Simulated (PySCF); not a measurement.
**K2N2H4 ((KNH2)2 ring) at 6 levels**

Aim: a comparison of 6 runs (HF/STO-3G, HF/3-21G, HF/def2-SVP, B3LYP/STO-3G, B3LYP/6-31G*) of K2N2H4 ((KNH2)2 ring). 

The calculation is run with PySCF 2.14.0.

## Step 1: The system as given

K2N2H4: 8 atoms, total charge 0, spin state singlet. Geometry: a GFN2-xTB relaxation, a rough one for these elements and not checked as a minimum.

Bond lengths: K1–N2 2.909 Å, N2–K3 2.581 Å, K1–N4 2.580 Å, K3–N4 2.909 Å, N2–H5 1.020 Å, N2–H6 1.020 Å, N4–H7 1.020 Å, N4–H8 1.020 Å. Some angles: K1–N2–K3 85.4°, N2–K1–N4 94.7°, N2–K3–N4 94.6°, K1–N4–K3 85.4°, K1–N2–H5 105.3°, K1–N2–H6 104.8°, K3–N2–H5 126.0°, K3–N2–H6 125.4°, K1–N4–H7 126.0°, K1–N4–H8 125.4°.

## Step 2: Energy and forces at HF/STO-3G (run 1)

Contents of calc.py:

```python
from pyscf import gto, scf

mol = gto.Mole()
mol.atom = '''
K      0.290224    -0.022847     3.510639
N      0.665448    -3.722269    -0.537854
K     -0.236367     0.033580    -3.516950
N     -0.663313     3.722269     0.537098
H      2.371928    -4.583077    -0.284801
H     -0.596152    -5.100333    -0.064081
H      0.560663     5.134953     0.066745
H     -2.392412     4.537724     0.289204
'''
mol.basis = 'sto-3g'
mol.max_memory = 1860
mol.verbose = 3
mol.spin = 0
mol.unit = 'bohr'
mol.build()

hf = scf.RHF(mol)
hf.conv_tol = 1e-10
hf.kernel()
if not hf.converged:
    hf = hf.newton().run(hf.mo_coeff, hf.mo_occ)

e_tot = hf.e_tot
print(f'total energy: {e_tot:.8f} hartree')
grad = hf.nuc_grad_method().kernel()
dip = hf.dip_moment()
pop, q = hf.mulliken_pop()
```

On the command line:

```sh
$ OMP_NUM_THREADS=1 python calc.py
```

Log:

```text
converged SCF energy = -1295.93510706728
total energy: -1295.93510707 hartree
--------------- RHF gradients ---------------
         x                y                z
0 K     0.0005330433     0.0107000498     0.0319550296
1 N     0.0083673083    -0.0555545844    -0.0181163658
2 K    -0.0000861574    -0.0105259970    -0.0320846433
3 N    -0.0095209190     0.0553843828     0.0182633168
4 H    -0.0128811505     0.0115632681     0.0012554138
5 H     0.0083900165     0.0155567450    -0.0003444904
6 H    -0.0080206171    -0.0157436440     0.0003002965
7 H     0.0132184759    -0.0113802204    -0.0012285573
----------------------------------------------
Dipole moment(X, Y, Z, Debye):  0.05359,  0.01304, -0.00741
 ** Mulliken pop  **
pop of  0 K 1s            1.99984
pop of  0 K 2s            1.99475
pop of  0 K 3s            2.00010
pop of  0 K 4s            0.30017
pop of  0 K 2px           1.99318
pop of  0 K 2py           1.99393
pop of  0 K 2pz           1.99306
pop of  0 K 3px           1.79002
pop of  0 K 3py           1.82944
pop of  0 K 3pz           1.79945
pop of  0 K 4px           0.22778
pop of  0 K 4py           0.34299
pop of  0 K 4pz           0.27300
pop of  1 N 1s            1.99600
pop of  1 N 2s            1.62981
pop of  1 N 2px           0.95485
pop of  1 N 2py           1.30021
pop of  1 N 2pz           1.67378
pop of  2 K 1s            1.99984
pop of  2 K 2s            1.99475
pop of  2 K 3s            2.00009
pop of  2 K 4s            0.29991
pop of  2 K 2px           1.99318
pop of  2 K 2py           1.99393
pop of  2 K 2pz           1.99306
pop of  2 K 3px           1.78999
pop of  2 K 3py           1.82946
pop of  2 K 3pz           1.79950
pop of  2 K 4px           0.22765
pop of  2 K 4py           0.34295
pop of  2 K 4pz           0.27302
pop of  3 N 1s            1.99600
pop of  3 N 2s            1.62972
pop of  3 N 2px           0.95807
pop of  3 N 2py           1.29620
pop of  3 N 2pz           1.67468
pop of  4 H 1s            0.95396
pop of  5 H 1s            0.95393
pop of  6 H 1s            0.95382
pop of  7 H 1s            0.95395
 ** Mulliken atomic charges  **
charge of    0K =      0.46230
charge of    1N =     -0.55465
charge of    2K =      0.46268
charge of    3N =     -0.55468
charge of    4H =      0.04604
charge of    5H =      0.04607
charge of    6H =      0.04618
charge of    7H =      0.04605
```

It took 2.9 s on 1 thread of Intel Xeon Platinum 8259CL at 2.50GHz (Skylake/Cascade Lake), shared host; peak memory 0.12 GiB.

## Step 3: Energy and gradient at HF/3-21G (run 2)

Contents of input.xyz:

```xyz
8
H4K2N2
K      0.153580    -0.012090     1.857750
N      0.352140    -1.969740    -0.284620
K     -0.125080     0.017770    -1.861090
N     -0.351010     1.969740     0.284220
H      1.255170    -2.425260    -0.150710
H     -0.315470    -2.698980    -0.033910
H      0.296690     2.717300     0.035320
H     -1.266010     2.401260     0.153040
```

Contents of calc.py:

```python
# (KNH2)2 ring
import pyscf.grad
from pyscf import gto

mol = gto.M(
    atom='input.xyz',
    basis='3-21g',
    max_memory=1860,
    charge=0,
    spin=0,
    verbose=3,
)

calc0 = mol.RHF()
calc0.conv_tol = 1e-10
calc0.kernel()
if not calc0.converged:
    calc0 = calc0.newton().run(calc0.mo_coeff, calc0.mo_occ)

e_final = calc0.e_tot
print('E(%s) = %.9f' % ('HF', e_final))
grad = calc0.Gradients().kernel()
calc0.analyze()
```

On the command line:

```sh
$ OMP_NUM_THREADS=1 python calc.py
```

Log:

```text
converged SCF energy = -1302.8970445477
[... 13 lines left out ...]
MO #4   energy= -15.3087854287327  occ= 2
[... 6 lines left out ...]
MO #11  energy= -11.3567908768088  occ= 2
[... 6 lines left out ...]
MO #18  energy= -0.880314341417952 occ= 2
[... 6 lines left out ...]
MO #25  energy= -0.333143931175619 occ= 2
[... 6 lines left out ...]
MO #32  energy= 0.0415548509026546 occ= 0
[... 6 lines left out ...]
MO #39  energy= 0.147128802710823  occ= 0
[... 6 lines left out ...]
MO #46  energy= 0.438304359090206  occ= 0
[... 6 lines left out ...]
MO #53  energy= 1.57442802202346   occ= 0
[... 6 lines left out ...]
MO #60  energy= 2.61406714550024   occ= 0
[... 9 lines left out ...]
Dipole moment(X, Y, Z, Debye):  0.06406,  0.01516, -0.00526
```

Run time: 3.3 s. Hardware: 1 thread of Intel Xeon Platinum 8259CL at 2.50GHz (Skylake/Cascade Lake), shared host; peak memory 0.13 GiB.

## Step 4: Energy and gradient at HF/def2-SVP (run 3)

Contents of geometry.xyz:

```xyz
8
H4K2N2
K      0.153580    -0.012090     1.857750
N      0.352140    -1.969740    -0.284620
K     -0.125080     0.017770    -1.861090
N     -0.351010     1.969740     0.284220
H      1.255170    -2.425260    -0.150710
H     -0.315470    -2.698980    -0.033910
H      0.296690     2.717300     0.035320
H     -1.266010     2.401260     0.153040
```

Contents of job.py:

```python
from pyscf import gto, scf

mol = gto.M(
    atom='geometry.xyz',
    max_memory=1860,
    spin=0,
    verbose=4,
    charge=0,
    basis='def2-svp',
)

hf = scf.RHF(mol)
hf.conv_tol = 1e-10
hf.kernel()
if not hf.converged:
    hf = hf.newton().run(hf.mo_coeff, hf.mo_occ)

etot = hf.e_tot
print('E = %.10f Eh' % etot)
grad = hf.nuc_grad_method().kernel()
dip = hf.dip_moment()
pop, q = hf.mulliken_pop()
```

On the command line:

```sh
$ OMP_NUM_THREADS=1 python job.py
```

Log:

```text
PySCF version 2.14.0

[... 62 lines left out ...]
converged SCF energy = -1309.30567218974
[... 12 lines left out ...]
Dipole moment(X, Y, Z, Debye):  0.06521,  0.01536, -0.00651
[... 105 lines left out ...]
charge of    7H =      0.05348
```

Wall time 11 s (1 thread of Intel Xeon Platinum 8259CL at 2.50GHz (Skylake/Cascade Lake), shared host); peak memory 0.2 GiB.

Runs 4 to 5 aren't shown in full; the table further down has their settings and results.

## Step 5: Energy and forces at B3LYP/6-31G(d) (Cartesian functions) (run 6)

Contents of run.py:

```python
# (KNH2)2 ring
from pyscf import gto, dft

mol = gto.M(
    atom='''
K    0.153580  -0.012090   1.857750
N    0.352140  -1.969740  -0.284620
K   -0.125080   0.017770  -1.861090
N   -0.351010   1.969740   0.284220
H    1.255170  -2.425260  -0.150710
H   -0.315470  -2.698980  -0.033910
H    0.296690   2.717300   0.035320
H   -1.266010   2.401260   0.153040
''',
    max_memory=1860,
    basis='6-31g*',
    cart=True,
    verbose=4,
)

mf = dft.RKS(mol, xc='b3lyp')
mf.conv_tol = 1e-10
mf.grids.level = 5
mf.kernel()
if not mf.converged:
    mf = mf.newton().run(mf.mo_coeff, mf.mo_occ)

etot = mf.e_tot
print(f'total energy: {etot:.8f} hartree')
grad = mf.nuc_grad_method().kernel()
mf.analyze()
```

On the command line:

```sh
$ OMP_NUM_THREADS=1 python run.py
```

Log:

```text
PySCF version 2.14.0

[... 95 lines left out ...]
Nuclear Repulsion Energy =             203.664249231712660
[... 12 lines left out ...]
MO #7   energy= -10.4992767780879  occ= 2
[... 10 lines left out ...]
MO #18  energy= -0.698251350429616 occ= 2
[... 10 lines left out ...]
MO #29  energy= -0.0320019192324175 occ= 0
[... 10 lines left out ...]
MO #40  energy= 0.086220700080426  occ= 0
[... 10 lines left out ...]
MO #51  energy= 0.294166285437482  occ= 0
[... 10 lines left out ...]
MO #62  energy= 0.866360688586385  occ= 0
[... 10 lines left out ...]
MO #73  energy= 1.82120612341964   occ= 0
[... 10 lines left out ...]
MO #84  energy= 3.80466659370631   occ= 0
[... 95 lines left out ...]
Dipole moment(X, Y, Z, Debye):  0.05579,  0.01329, -0.00548
```

Run time: 42 s. Hardware: 1 thread of Intel Xeon Platinum 8259CL at 2.50GHz (Skylake/Cascade Lake), shared host; peak memory 0.82 GiB.

## Step 6: The series

```tsv
run	level	integration grid	Cartesian functions	energy (Eh)	dipole moment (D)	HOMO energy (eV)	LUMO energy (eV)	wall time
1	HF/STO-3G	–	no	-1295.935107	0.06	-4.03	5.73	2.9 s
2	HF/3-21G	–	no	-1302.897045	0.07	-6.44	0.39	3.3 s
3	HF/def2-SVP	–	no	-1309.305672	0.07	-7.01	0.46	11 s
4	B3LYP/STO-3G	5	no	-1298.002024	0.03	-1.00	2.33	15 s
5	B3LYP/6-31G* (spherical functions)	5	no	-1311.720826	0.06	-3.61	-0.88	41 s
6	B3LYP/6-31G* (Cartesian functions)	5	yes	-1311.726275	0.06	-3.61	-0.87	42 s
```

## Step 7: What came out

| quantity | value |
| --- | --- |
| run 6: total energy | -1311.72628 Eh |
| run 6: dipole moment | 0.06 D |
| run 6: HOMO energy | -3.61 eV |
| run 6: LUMO energy | -0.87 eV |
| run 6: HOMO–LUMO gap | 2.74 eV |
| run 6: largest force on an atom | 0.713 eV/Å |

The dipole moment (its size) runs from 0.03 D (B3LYP/STO-3G) to 0.07 D (HF/def2-SVP). The two ends differ in method and basis. The HOMO–LUMO gap runs from 2.72 eV (B3LYP/6-31G*) to 9.76 eV (HF/STO-3G). In runs 1, 4 the basis is minimal, so the values are rough. All runs together took 1.9 min, the longest 42 s.
